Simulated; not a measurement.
# Sn2As3: the cost of one run

Program: an electronic-structure code. Level of theory: DFT PBE, scalar-relativistic, plane waves, PAW. These are calculated values, not measurements.

2 further runs of the same task are left out: 1 that didn't finish, 1 set aside as unsound or not needed.

## Step 1: The starting structure

It takes space group P-3m1 (No. 164, trigonal). Conventional cell: a = 4.296 Å, b = 4.296 Å, c = 6.829 Å, α = 90.00°, β = 90.00°, γ = 120.00°. Sn (site symmetry 3m) has 7 As at 2.58 to 3.01 Å as nearest neighbours. As (site symmetry 3m) is surrounded by 4 Sn at 2.58 to 2.71 Å. Around As (site symmetry -3m) lie 6 Sn at 3.01 Å.

Structure file:

```cif
data_structure
_symmetry_space_group_name_H-M 'P 1'
_symmetry_Int_Tables_number 1
_cell_length_a 4.2963
_cell_length_b 4.2963
_cell_length_c 6.8291
_cell_angle_alpha 90.000
_cell_angle_beta 90.000
_cell_angle_gamma 120.000
_cell_volume 109.16
loop_
_atom_site_label
_atom_site_type_symbol
_atom_site_fract_x
_atom_site_fract_y
_atom_site_fract_z
_atom_site_occupancy
Sn1 Sn 0.66667 0.33333 0.75059 1
Sn2 Sn 0.33333 0.66667 0.24941 1
As1 As 0.66667 0.33333 0.35389 1
As2 As 0.33333 0.66667 0.64611 1
As3 As 0.00000 0.00000 0.00000 1
```

The cell is invented: species swapped into a database cell of Dy2O3 (P-3m1, No. 164), with Sn on the Dy sites and As on the O sites. Its size is a rough estimate.

## Step 2: The guess as it stands, on a coarse mesh

input.yaml reads:

```yaml
crystal:
  lattice:
    - [4.29629081, 0.0, 0.0]
    - [-2.1481454, 3.72069698, 0.0]
    - [0.0, 0.0, 6.82908099]
  atoms:
    - { symbol: Sn, position: [0.66666667, 0.33333333, 0.7505942] }
    - { symbol: Sn, position: [0.33333333, 0.66666667, 0.2494058] }
    - { symbol: As, position: [0.66666667, 0.33333333, 0.3538852] }
    - { symbol: As, position: [0.33333333, 0.66666667, 0.6461148] }
    - { symbol: As, position: [0.0, 0.0, 0.0] }
basis:
  ecutwfc: 420
kpoints:
  mp_grid: { grid: [6, 6, 4] }
hamiltonian:
  xc: pbe
scf:
  occupations: { method: gaussian, width: 0.1 }
  lower_state_search: "off"
output:
  forces: true
  stress: true
  eigenvalues: true
```

Run with:

```console
> dft run input.yaml --threads 1 --pin off --max-ram 2560MiB --backend cpu --events-out ev --progress --plain --runs-dir out
```

**Question.** How long does this run take on 1 thread of Intel Xeon at 2.50GHz (Skylake/Cascade Lake), shared host, and how much memory does it need?

About 11 s, with a peak of 0.43 GiB.
